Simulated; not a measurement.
# In3Ga9As6P6 interface cell: levels of theory

The task, for In3Ga9As6P6 interface cell: compare levels of theory; the runs are relaxing the atoms and single point.

Computed with an electronic-structure code (DFT PBEsol, scalar-relativistic, plane waves, PAW, and further levels as typed in the inputs, unless a step's input says otherwise).

## Step 1: The starting structure

Symmetry: Pmm2, No. 25, orthorhombic system. Conventional cell: a = 3.997 Å, b = 3.997 Å, c = 33.918 Å, α = 90.00°, β = 90.00°, γ = 90.00°. Ga (site symmetry mm2) has 2 P at 2.45 Å and 2 As at 2.45 Å as nearest neighbours. As (site symmetry mm2) is surrounded by 4 Ga at 2.45 Å. Ga (site symmetry mm2) has 4 As at 2.45 Å as nearest neighbours. Only part of the 24 independent sites is listed.

Structure file:

```cif
data_structure
_symmetry_space_group_name_H-M 'Pmm2'
_symmetry_Int_Tables_number 25
_cell_length_a 3.9973
_cell_length_b 3.9973
_cell_length_c 33.9180
_cell_angle_alpha 90.000
_cell_angle_beta 90.000
_cell_angle_gamma 90.000
_cell_volume 541.95
loop_
_atom_site_label
_atom_site_type_symbol
_atom_site_symmetry_multiplicity
_atom_site_Wyckoff_symbol
_atom_site_fract_x
_atom_site_fract_y
_atom_site_fract_z
_atom_site_occupancy
Ga1 Ga 1 a 0.00000 0.00000 0.00000 1
As1 As 1 c 0.50000 0.00000 0.04167 1
Ga2 Ga 1 d 0.50000 0.50000 0.08333 1
As2 As 1 b 0.00000 0.50000 0.12500 1
Ga3 Ga 1 a 0.00000 0.00000 0.16667 1
As3 As 1 c 0.50000 0.00000 0.20833 1
Ga4 Ga 1 d 0.50000 0.50000 0.25000 1
As4 As 1 b 0.00000 0.50000 0.29167 1
Ga5 Ga 1 a 0.00000 0.00000 0.33333 1
As5 As 1 c 0.50000 0.00000 0.37500 1
Ga6 Ga 1 d 0.50000 0.50000 0.41667 1
As6 As 1 b 0.00000 0.50000 0.45833 1
In1 In 1 a 0.00000 0.00000 0.50000 1
P1 P 1 c 0.50000 0.00000 0.54167 1
Ga7 Ga 1 d 0.50000 0.50000 0.58333 1
P2 P 1 b 0.00000 0.50000 0.62500 1
In2 In 1 a 0.00000 0.00000 0.66667 1
P3 P 1 c 0.50000 0.00000 0.70833 1
Ga8 Ga 1 d 0.50000 0.50000 0.75000 1
P4 P 1 b 0.00000 0.50000 0.79167 1
In3 In 1 a 0.00000 0.00000 0.83333 1
P5 P 1 c 0.50000 0.00000 0.87500 1
Ga9 Ga 1 d 0.50000 0.50000 0.91667 1
P6 P 1 b 0.00000 0.50000 0.95833 1
```

## Step 2: Relaxing the atoms: In3Ga9As6P6 interface cell, no spin

Contents of input.yaml:

```yaml
crystal:
  lattice:
    - [3.997274634, 0.0, 0.0]
    - [0.0, 3.997274634, 0.0]
    - [0.0, 0.0, 33.918]
  atoms:
    - { symbol: Ga, position: [0.0, 0.0, 0.0] }
    - { symbol: As, position: [0.5, 0.0, 0.0416666667] }
    - { symbol: Ga, position: [0.5, 0.5, 0.0833333333] }
    - { symbol: As, position: [0.0, 0.5, 0.125] }
    - { symbol: Ga, position: [0.0, 0.0, 0.1666666667] }
    - { symbol: As, position: [0.5, 0.0, 0.2083333333] }
    - { symbol: Ga, position: [0.5, 0.5, 0.25] }
    - { symbol: As, position: [0.0, 0.5, 0.2916666667] }
    - { symbol: Ga, position: [0.0, 0.0, 0.3333333333] }
    - { symbol: As, position: [0.5, 0.0, 0.375] }
    - { symbol: Ga, position: [0.5, 0.5, 0.4166666667] }
    - { symbol: As, position: [0.0, 0.5, 0.4583333333] }
    - { symbol: In, position: [0.0, 0.0, 0.5] }
    - { symbol: P, position: [0.5, 0.0, 0.5416666667] }
    - { symbol: Ga, position: [0.5, 0.5, 0.5833333333] }
    - { symbol: P, position: [0.0, 0.5, 0.625] }
    - { symbol: In, position: [0.0, 0.0, 0.6666666667] }
    - { symbol: P, position: [0.5, 0.0, 0.7083333333] }
    - { symbol: Ga, position: [0.5, 0.5, 0.75] }
    - { symbol: P, position: [0.0, 0.5, 0.7916666667] }
    - { symbol: In, position: [0.0, 0.0, 0.8333333333] }
    - { symbol: P, position: [0.5, 0.0, 0.875] }
    - { symbol: Ga, position: [0.5, 0.5, 0.9166666667] }
    - { symbol: P, position: [0.0, 0.5, 0.9583333333] }
scf:
  occupations: { method: fixed }
  n_extra_bands: 4
output:
  forces: true
  stress: false
  write_density: true
  write_potential: true
  elf: true
  volumetric_format: npy
kpoints:
  mp_grid: { grid: [6, 6, 1] }
hamiltonian:
  xc: pbesol
relax:
  f_tol: 0.01
  max_steps: 120
```

Launch:

```sh
$ dft run input.yaml --threads 4 --pin off --max-ram 11264MiB --backend cpu --events-out ev --progress --plain --runs-dir out
```

What it wrote:

```text
Warning: RAYON_NUM_THREADS=4 ignored (pool sized by the plan → 4); use --threads N
scf.n_extra_bands = 4 over 138 filled bands (N_el = 276.0): the run solves 142 bands
Engine: dft, x86_64-unknown-linux-gnu
Pseudopotentials: kind: paw
Pseudopotential: Ga, paw, valence charge 13, recommended cutoff 420 eV (normal), Ga.paw
Pseudopotential: As, paw, valence charge 15, recommended cutoff 420 eV (normal), As.paw
Pseudopotential: In, paw, valence charge 13, recommended cutoff 420 eV (normal), In.paw
Pseudopotential: P, paw, valence charge 5, recommended cutoff 420 eV (normal), P.paw
Functional definition: PBEsol
  exchange = pbesol_x
  correlation = pbesol_c
Crystal: 24 atoms, lattice volume = 541.949 Å³
Basis set: ecut = 420 eV, 10609 PW (Γ), exchange–correlation on 54×54×480 points (8 copies of the dense FFT grid, shifted against one another)
Bands: 142, of which v1, the nominal top of the filled ones, is band 138 counted from 1 (137 counted from 0)
Symmetry: 4 space group operations
Space group: Pmm2 (ITA 25), of the structure as read, at distance tolerance 8.2e-5 Å
k-points: 16 of 36
Non-local potential: Ga, projectors of the file, l = 0: 2, l = 1: 2, l = 2: 3, l = 3: 1
Non-local potential: As, projectors of the file, l = 0: 2, l = 1: 2, l = 2: 3, l = 3: 1
Non-local potential: In, projectors of the file, l = 0: 2, l = 1: 2, l = 2: 2, l = 3: 2
Non-local potential: P, projectors of the file, l = 0: 2, l = 1: 2, l = 2: 2
PAW form: soft (Blöchl's): semilocal exchange-correlation on the pseudo side does not see the compensation charge
PAW frozen core: Ga, regenerated for the run's functional, and the local potential with it (the file was generated under x = pbe(κ = 0.804, μ = 0.2195149727645171), c = pbe(β = 0.06672455060314922))
PAW frozen core: As, regenerated for the run's functional, and the local potential with it (the file was generated under x = pbe(κ = 0.804, μ = 0.2195149727645171), c = pbe(β = 0.06672455060314922))
PAW frozen core: In, regenerated for the run's functional, and the local potential with it (the file was generated under x = pbe(κ = 0.804, μ = 0.2195149727645171), c = pbe(β = 0.06672455060314922))
PAW frozen core: P, regenerated for the run's functional, and the local potential with it (the file was generated under x = pbe(κ = 0.804, μ = 0.2195149727645171), c = pbe(β = 0.06672455060314922))
PAW one-centre angular grid: Ga, 590 points (default); XC on 64 Gauss nodes
PAW one-centre angular grid: As, 590 points (default); XC on 64 Gauss nodes
PAW one-centre angular grid: In, 590 points (default); XC on 64 Gauss nodes
PAW one-centre angular grid: P, 110 points (default); XC on 64 Gauss nodes
Initial density: superposition of atomic densities (neutral atoms: chi_scale 0, normalization atom), corrected by the library's trained network
Initial wavefunctions: pseudopotential atomic-orbital guess
Functional: x = pbesol(κ = 0.804, μ = 0.12345679012345678), c = pbesol(β = 0.046)
SCF iter   1: F=—  HF=-83589.856254 eV  |F-HF|=—  |Δ(HF+E_count)|=         —  Δρ=4.27e-3  dr2=1.64e-1  ethr=1.77e-3  ⟨swp⟩=5.5  Hψ=8470  notcnv=0  defer=7
preconditioner: auto → Resta (q_TF=auto, 2.438 Å⁻¹)  ε∞=4.6  [insulator: Δε(μ)=0.665 eV  Ē_g=12.383 eV  n_scr=154 (ndim 8)  ℏωp=23.4 eV  f_vac=0.046  ε∞_Penn≈4.6]
SCF iter   2: F=—  HF=-83589.801084 eV  |F-HF|=—  |Δ(HF+E_count)|=   5.52e-2  Δρ=1.94e-3  dr2=3.70e-2  ethr=5.95e-5  ⟨swp⟩=3.8  Hψ=3486  notcnv=0  defer=31
SCF iter   3: F=—  HF=-83589.794866 eV  |F-HF|=—  |Δ(HF+E_count)|=   6.22e-3  Δρ=6.50e-4  dr2=1.32e-2  ethr=1.34e-5  ⟨swp⟩=5.8  Hψ=3108  notcnv=0  defer=32
SCF iter   4: F=—  HF=-83589.794275 eV  |F-HF|=—  |Δ(HF+E_count)|=   5.90e-4  Δρ=3.31e-4  dr2=1.29e-3  ethr=4.80e-6  ⟨swp⟩=5.1  Hψ=2961  notcnv=0  defer=31
SCF iter   5: F=—  HF=-83589.794798 eV  |F-HF|=—  |Δ(HF+E_count)|=   5.23e-4  Δρ=1.26e-4  dr2=1.65e-4  ethr=4.69e-7  ⟨swp⟩=3.2  Hψ=4674  notcnv=0  defer=32
SCF iter   6: F=—  HF=-83589.794840 eV  |F-HF|=—  |Δ(HF+E_count)|=   4.13e-5  Δρ=4.00e-5  dr2=1.10e-5  ethr=5.97e-8  ⟨swp⟩=2.6  Hψ=4583  notcnv=0  defer=32
SCF iter   7: F=-83589.794848 eV  HF=-83589.794850 eV  |F-HF|=2.08e-6  |Δ(HF+E_count)|=   1.05e-5  Δρ=1.92e-5  dr2=1.65e-6  ethr=9.06e-10  ⟨swp⟩=11.4  Hψ=22077  notcnv=0
SCF 1 converged in 7 iterations: F = -83589.794848 eV  dr2 = 1.65e-6
relax step   1: F+E_penalty+E_count = -83589.79484810 eV  Δ(F+E_penalty+E_count) = +0.000e0 eV  max|allowed force component| = 1.785e0 eV/Å  Δτ_max = 0.0000 Å  (7 SCF iters, dr2 threshold 2.50e-6 eV, accepted)
[... 12 lines left out ...]
relax step   2: F+E_penalty+E_count = -83590.52549515 eV  Δ(F+E_penalty+E_count) = -7.306e-1 eV  max|allowed force component| = 2.365e-1 eV/Å  Δτ_max = 0.1972 Å  (6 SCF iters, dr2 threshold 1.00e-4 eV, accepted)
[... 9 lines left out ...]
relax step   3: F+E_penalty+E_count = -83590.55101304 eV  Δ(F+E_penalty+E_count) = -2.552e-2 eV  max|allowed force component| = 4.192e-2 eV/Å  Δτ_max = 0.0746 Å  (7 SCF iters, dr2 threshold 3.50e-6 eV, accepted)
[... 8 lines left out ...]
relax step   4: F+E_penalty+E_count = -83590.55126763 eV  Δ(F+E_penalty+E_count) = -2.546e-4 eV  max|allowed force component| = 6.634e-3 eV/Å  Δτ_max = 0.0069 Å  (6 SCF iters, dr2 threshold 1.10e-7 eV, accepted)
[... 5 lines left out ...]
relax step   5: F+E_penalty+E_count = -83590.55126765 eV  Δ(F+E_penalty+E_count) = -1.412e-8 eV  max|allowed force component| = 6.635e-3 eV/Å  Δτ_max = 0.0000 Å  (2 SCF iters, accepted)
NSCF: frozen V_eff on 16 k-points
the band table was solved once a step of the walk had ended and its energy, with any forces and stress, was formed, with the checks that follow a solve (8704 applications of the Hamiltonian). They found nothing against the state; the energy, forces and stress were not computed again (output.eigenvalues in the input reference)
SCF converged after 2 iterations
Free energy (F): -83590.551268 eV
Harris-Foulkes:  -83590.551268 eV  (|F-HF|=3.49e-9)
Internal energy: -83590.551268 eV  (E = F + TS)
E sigma→0 (E₀):  -83590.551268 eV
Fermi energy:    7.683988 eV
--- Per-component energies (eV) ---
  E_band       = -2254.801262
  E_kinetic    = 2816.026867
  E_local      = -63668.699628  (includes V_loc(G=0)·N_el)
  E_nonlocal   = 1135.498609
  E_hartree    = 31201.113418
  E_xc         = -2094.846327
  E_vxc        = -1662.224137  (∫ρ·V_xc dr)
  E_paw        = -43885.675682  (= ΣΔE_a)
  E_vpaw       = -3277.630046  (= ΣTr[D̂ρ^β])
  E_aug_tail   = -0.000922  (compensation charges beyond the density's cutoff)
  E_ewald      = -9108.517260
  E_core_change = 14.549656  (= ΣΔE_core)
  E_smearing   = -0.000000  (= −TS)
  E_closure    = 0.000000  (closes the sum)
  Σ components = -83590.551268   (vs F -83590.551268, Δ=0.00e0)
--- Forces (eV/Å), atoms counted from 1 ---
  atom   1  Ga    -0.00000000     0.00000000    -0.00355163
  atom   2  As     0.00000000     0.00000000     0.00251253
  atom   3  Ga    -0.00000000     0.00000000    -0.00119044
  atom   4  As     0.00000000     0.00000000     0.00071369
  atom   5  Ga    -0.00000000     0.00000000    -0.00036601
  atom   6  As     0.00000000     0.00000000     0.00059184
  atom   7  Ga    -0.00000000     0.00000000    -0.00032735
  atom   8  As    -0.00000000     0.00000000    -0.00002540
  atom   9  Ga     0.00000000     0.00000000     0.00026523
  atom  10  As     0.00000000     0.00000000     0.00085264
  atom  11  Ga     0.00000000     0.00000000     0.00013529
  atom  12  As     0.00000000     0.00000000     0.00099195
  atom  13  In    -0.00000000     0.00000000    -0.00109592
  atom  14  P     -0.00000000     0.00000000    -0.00112723
  atom  15  Ga    -0.00000000     0.00000000    -0.00089123
  atom  16  P      0.00000000     0.00000000     0.00091191
  atom  17  In    -0.00000000     0.00000000    -0.00230144
  atom  18  P      0.00000000     0.00000000     0.00254731
  atom  19  Ga    -0.00000000     0.00000000    -0.00055411
  atom  20  P      0.00000000     0.00000000     0.00064140
  atom  21  In    -0.00000000     0.00000000    -0.00221638
  atom  22  P      0.00000000     0.00000000     0.00527811
  atom  23  Ga    -0.00000000     0.00000000    -0.00663593
  atom  24  P      0.00000000     0.00000000     0.00481227
  max |Σ_I F_I| component: 2.89e-5 eV/Å
--- Band table (eV; the first three rows and the last of 16) ---
  k-point 0: bands = ["-27.4888", "-27.4886", "-27.4881", "-27.4867", "-27.4866", "-27.4861", "-27.4848", "-27.4847", "-27.4842", "-27.4835", "-27.4826", "-27.4822", "-27.4803", "-27.4801", "-27.4801", "-27.4797", "-27.4785", "-27.4771", "-27.4766", "-27.4750", "-27.4749", "-27.4731", "-27.4719", "-27.4711", "-27.4687", "-27.3923", "-27.3859", "-27.3819", "-27.3703", "-27.3638", "-7.2798", "-7.2740", "-7.2708", "-7.2206", "-7.2114", "-7.1998", "-7.1998", "-7.1961", "-7.1958", "-7.1950", "-7.1888", "-7.1829", "-7.1698", "-7.1593", "-7.1558", "-7.1434", "-7.1407", "-7.1280", "-7.1254", "-7.1164", "-7.1132", "-7.1096", "-7.1081", "-7.1051", "-7.1011", "-7.0987", "-7.0967", "-7.0872", "-7.0861", "-7.0855", "-7.0727", "-7.0723", "-7.0613", "-7.0611", "-7.0571", "-7.0527", "-7.0527", "-7.0443", "-7.0362", "-7.0344", "-7.0296", "-7.0276", "-7.0231", "-7.0187", "-7.0140", "-6.8861", "-6.8726", "-6.8446", "-6.7071", "-6.7067", "-6.7032", "-6.7031", "-6.6731", "-6.6657", "-6.6266", "-6.6228", "-6.5958", "-6.5889", "-6.5860", "-6.5662", "-5.0250", "-4.8478", "-4.6464", "-4.4456", "-4.3710", "-3.9916", "-3.8442", "-3.3040", "-3.1574", "-2.6940", "-2.4930", "-2.0900", "0.9508", "1.4247", "1.4423", "2.4541", "2.4644", "3.7001", "3.7126", "4.7095", "4.7788", "4.9137", "4.9237", "5.0319", "5.0443", "5.0578", "5.0648", "5.2299", "5.2336", "5.3772", "5.3798", "5.7704", "5.8027", "6.0606", "6.0902", "6.3888", "6.3957", "6.5874", "6.6024", "6.6108", "6.6298", "7.1857", "7.2186", "7.2494", "7.2946", "7.4731", "7.5847", "7.6840", "8.2511", "8.7979", "8.8869", "9.0378"]
[... 3 lines left out ...]
--- Relaxed structure (5 steps of the walk, 5 accepted, 0 SCFs on fresh bases) ---
  F+E_penalty+E_count = -83590.55126765 eV   max|allowed force component| = 6.635e-3 eV/Å
  atoms:
    - { symbol: Ga, position: [-3.8120747308163514e-18, 0.0, -0.002697700104423366] }
    - { symbol: As, position: [0.49999999999999994, 0.0, 0.038862597198108015] }
    - { symbol: Ga, position: [0.49999999999999994, 0.49999999999999994, 0.08037961230843342] }
    - { symbol: As, position: [-4.2866724591172536e-18, 0.49999999999999994, 0.12196644017833487] }
    - { symbol: Ga, position: [-4.3909326257618955e-18, 0.0, 0.1635593248351418] }
    - { symbol: As, position: [0.49999999999999994, 0.0, 0.205144556594048] }
    - { symbol: Ga, position: [0.49999999999999994, 0.49999999999999994, 0.2467434394024386] }
    - { symbol: As, position: [-4.718469752311992e-18, 0.49999999999999994, 0.2883275358480703] }
    - { symbol: Ga, position: [-4.804472069518357e-18, 0.0, 0.329933340981155] }
    - { symbol: As, position: [0.49999999999999994, 0.0, 0.3715268760162064] }
    - { symbol: Ga, position: [0.49999999999999994, 0.49999999999999994, 0.4131972009431928] }
    - { symbol: As, position: [-5.6384677387792676e-18, 0.49999999999999994, 0.4543431452575858] }
    - { symbol: In, position: [3.875686259234561e-18, 0.0, 0.5027427162279189] }
    - { symbol: P, position: [0.49999999999999994, 0.0, 0.5480471699220228] }
    - { symbol: Ga, position: [0.49999999999999994, 0.49999999999999994, 0.5862988304565178] }
    - { symbol: P, position: [-7.212570137133798e-19, 0.49999999999999994, 0.6244895863122826] }
    - { symbol: In, position: [4.387953873959757e-18, 0.0, 0.6697719005843975] }
    - { symbol: P, position: [0.49999999999999994, 0.0, 0.7150450213200195] }
    - { symbol: Ga, position: [0.49999999999999994, 0.49999999999999994, 0.7532445804179937] }
    - { symbol: P, position: [-3.116516567057005e-19, 0.49999999999999994, 0.7914461194216263] }
    - { symbol: In, position: [4.792897686256584e-18, 0.0, 0.8367251347471706] }
    - { symbol: P, position: [0.49999999999999994, 0.0, 0.8819996242951419] }
    - { symbol: Ga, position: [0.49999999999999994, 0.49999999999999994, 0.9201520555804958] }
    - { symbol: P, position: [5.900441381798506e-19, 0.49999999999999994, 0.9587508912561216] }
```

Wall time 2.4 min (4 threads of Intel Xeon Platinum 8488C (Sapphire Rapids), shared host); peak memory 2.6 GiB.

Relaxation path:

| step | E - E(step 1) (eV/cell) | largest force component (eV/Å) |
| --- | --- | --- |
| 1 | 0.0000 | 1.7846 |
| 2 | -0.7306 | 0.2365 |
| 3 | -0.7562 | 0.0419 |
| 4 | -0.7564 | 0.0066 |
| 5 | -0.7564 | 0.0066 |

Step 1 is the start.

Density in a lattice plane of the grid's cell (edges 4.00 and 33.92 Å, at 0.000 of the third edge), which holds Ga and As and In and P.

Values in e/Å³, 12 rows by 6 columns:
```
 0.01  0.04  0.16  0.26  0.16  0.04
11.99  2.43  0.19  0.10  0.19  2.43
 0.02  0.04  0.15  0.26  0.15  0.04
12.03  2.44  0.19  0.10  0.19  2.44
 0.02  0.04  0.15  0.25  0.15  0.04
12.58  2.54  0.19  0.10  0.19  2.54
 0.02  0.03  0.08  0.11  0.08  0.03
41.45  1.42  0.27  0.21  0.27  1.42
 0.02  0.03  0.08  0.11  0.08  0.03
43.53  1.44  0.26  0.20  0.26  1.44
 0.02  0.03  0.08  0.11  0.08  0.03
47.59  1.51  0.26  0.19  0.26  1.51
```
Columns run along the first of these edges and rows up along the second, over one cell in 6 and 12 even steps from the bottom left corner. Atoms in the plane (fractional): Ga at (1.00, 1.00), As at (0.50, 0.04), Ga at (1.00, 0.16), As at (0.50, 0.21), Ga at (1.00, 0.33), As at (0.50, 0.37), In at (0.00, 0.50), P at (0.50, 0.55), In at (0.00, 0.67), P at (0.50, 0.72), In at (0.00, 0.84), P at (0.50, 0.88).

ELF in the same plane.

Values, 12 rows by 6 columns:
```
0.01 0.09 0.50 0.70 0.50 0.09
0.00 0.19 0.26 0.33 0.26 0.19
0.01 0.09 0.49 0.69 0.49 0.09
0.00 0.18 0.27 0.34 0.27 0.18
0.01 0.08 0.48 0.69 0.48 0.08
0.00 0.18 0.26 0.33 0.26 0.18
0.01 0.04 0.22 0.39 0.22 0.04
0.20 0.20 0.56 0.57 0.56 0.20
0.01 0.04 0.23 0.41 0.23 0.04
0.28 0.20 0.56 0.57 0.56 0.20
0.01 0.04 0.24 0.42 0.24 0.04
0.29 0.19 0.55 0.58 0.55 0.19
```
Columns run along the first of these edges and rows up along the second, over one cell in 6 and 12 even steps from the bottom left corner. Atoms in the plane (fractional): Ga at (1.00, 1.00), As at (0.50, 0.04), Ga at (1.00, 0.16), As at (0.50, 0.21), Ga at (1.00, 0.33), As at (0.50, 0.37), In at (0.00, 0.50), P at (0.50, 0.55), In at (0.00, 0.67), P at (0.50, 0.72), In at (0.00, 0.84), P at (0.50, 0.88).

Both are smooth fields of the valence electrons: close to the nuclei they are not physical.

Maxima of ELF outside the ion cores: 0.91 on the P–Ga line, 0.8 Å from P; 0.90 on the P–In line, 0.8 Å from P; 0.90 in the shell around P, 0.8 Å from P.

## Step 3: Single point: LDA

It takes the final geometry of step 2.

Contents of input.yaml:

```yaml
crystal:
  lattice:
    - [3.997274634, 0.0, 0.0]
    - [0.0, 3.997274634, 0.0]
    - [0.0, 0.0, 33.918]
  atoms:
    - { symbol: Ga, position: [0.0, 0.0, -0.0026977001] }
    - { symbol: As, position: [0.5, 0.0, 0.0388625972] }
    - { symbol: Ga, position: [0.5, 0.5, 0.0803796123] }
    - { symbol: As, position: [0.0, 0.5, 0.1219664402] }
    - { symbol: Ga, position: [0.0, 0.0, 0.1635593248] }
    - { symbol: As, position: [0.5, 0.0, 0.2051445566] }
    - { symbol: Ga, position: [0.5, 0.5, 0.2467434394] }
    - { symbol: As, position: [0.0, 0.5, 0.2883275358] }
    - { symbol: Ga, position: [0.0, 0.0, 0.329933341] }
    - { symbol: As, position: [0.5, 0.0, 0.371526876] }
    - { symbol: Ga, position: [0.5, 0.5, 0.4131972009] }
    - { symbol: As, position: [0.0, 0.5, 0.4543431453] }
    - { symbol: In, position: [0.0, 0.0, 0.5027427162] }
    - { symbol: P, position: [0.5, 0.0, 0.5480471699] }
    - { symbol: Ga, position: [0.5, 0.5, 0.5862988305] }
    - { symbol: P, position: [0.0, 0.5, 0.6244895863] }
    - { symbol: In, position: [0.0, 0.0, 0.6697719006] }
    - { symbol: P, position: [0.5, 0.0, 0.7150450213] }
    - { symbol: Ga, position: [0.5, 0.5, 0.7532445804] }
    - { symbol: P, position: [0.0, 0.5, 0.7914461194] }
    - { symbol: In, position: [0.0, 0.0, 0.8367251347] }
    - { symbol: P, position: [0.5, 0.0, 0.8819996243] }
    - { symbol: Ga, position: [0.5, 0.5, 0.9201520556] }
    - { symbol: P, position: [0.0, 0.5, 0.9587508913] }
scf:
  occupations: { method: fixed }
  n_extra_bands: 4
output: {}
kpoints:
  mp_grid: { grid: [6, 6, 1] }
hamiltonian:
  xc: lda
```

Launch:

```sh
$ dft run input.yaml --threads 4 --pin off --max-ram 11264MiB --backend cpu --events-out ev --progress --plain --runs-dir out
```

What it wrote (excerpt; [...] marks lines left out):

```text
Warning: RAYON_NUM_THREADS=4 ignored (pool sized by the plan → 4); use --threads N
scf.n_extra_bands = 4 over 138 filled bands (N_el = 276.0): the run solves 142 bands
[...]
Pseudopotentials: kind: paw
Pseudopotential: Ga, paw, valence charge 13, recommended cutoff 420 eV (normal), Ga.paw
Pseudopotential: As, paw, valence charge 15, recommended cutoff 420 eV (normal), As.paw
Pseudopotential: In, paw, valence charge 13, recommended cutoff 420 eV (normal), In.paw
[...]
Space group: Pmm2 (ITA 25), of the structure as read, at distance tolerance 8.2e-5 Å
k-points: 16 of 36
[...]
SCF iter   1: F=—  HF=-82739.364185 eV  |F-HF|=—  |Δ(HF+E_count)|=         —  Δρ=6.45e-3  dr2=2.30e-1  ethr=1.77e-3  ⟨swp⟩=5.4  Hψ=8280  notcnv=0  defer=7
[...]
SCF iter   9: F=-82739.282898 eV  HF=-82739.282898 eV  |F-HF|=5.70e-8  |Δ(HF+E_count)|=   3.30e-9  Δρ=1.79e-6  dr2=7.53e-8  ethr=3.62e-11  ⟨swp⟩=3.0  Hψ=6749  notcnv=0
[...]
SCF converged after 9 iterations
Free energy (F): -82739.282898 eV
[...]
E sigma→0 (E₀):  -82739.282898 eV
Fermi energy:    7.513586 eV
[...]
```

It took 27 s on 4 threads of Intel Xeon Platinum 8488C (Sapphire Rapids), shared host; peak memory 2.3 GiB.

[end of part 1 of 3]
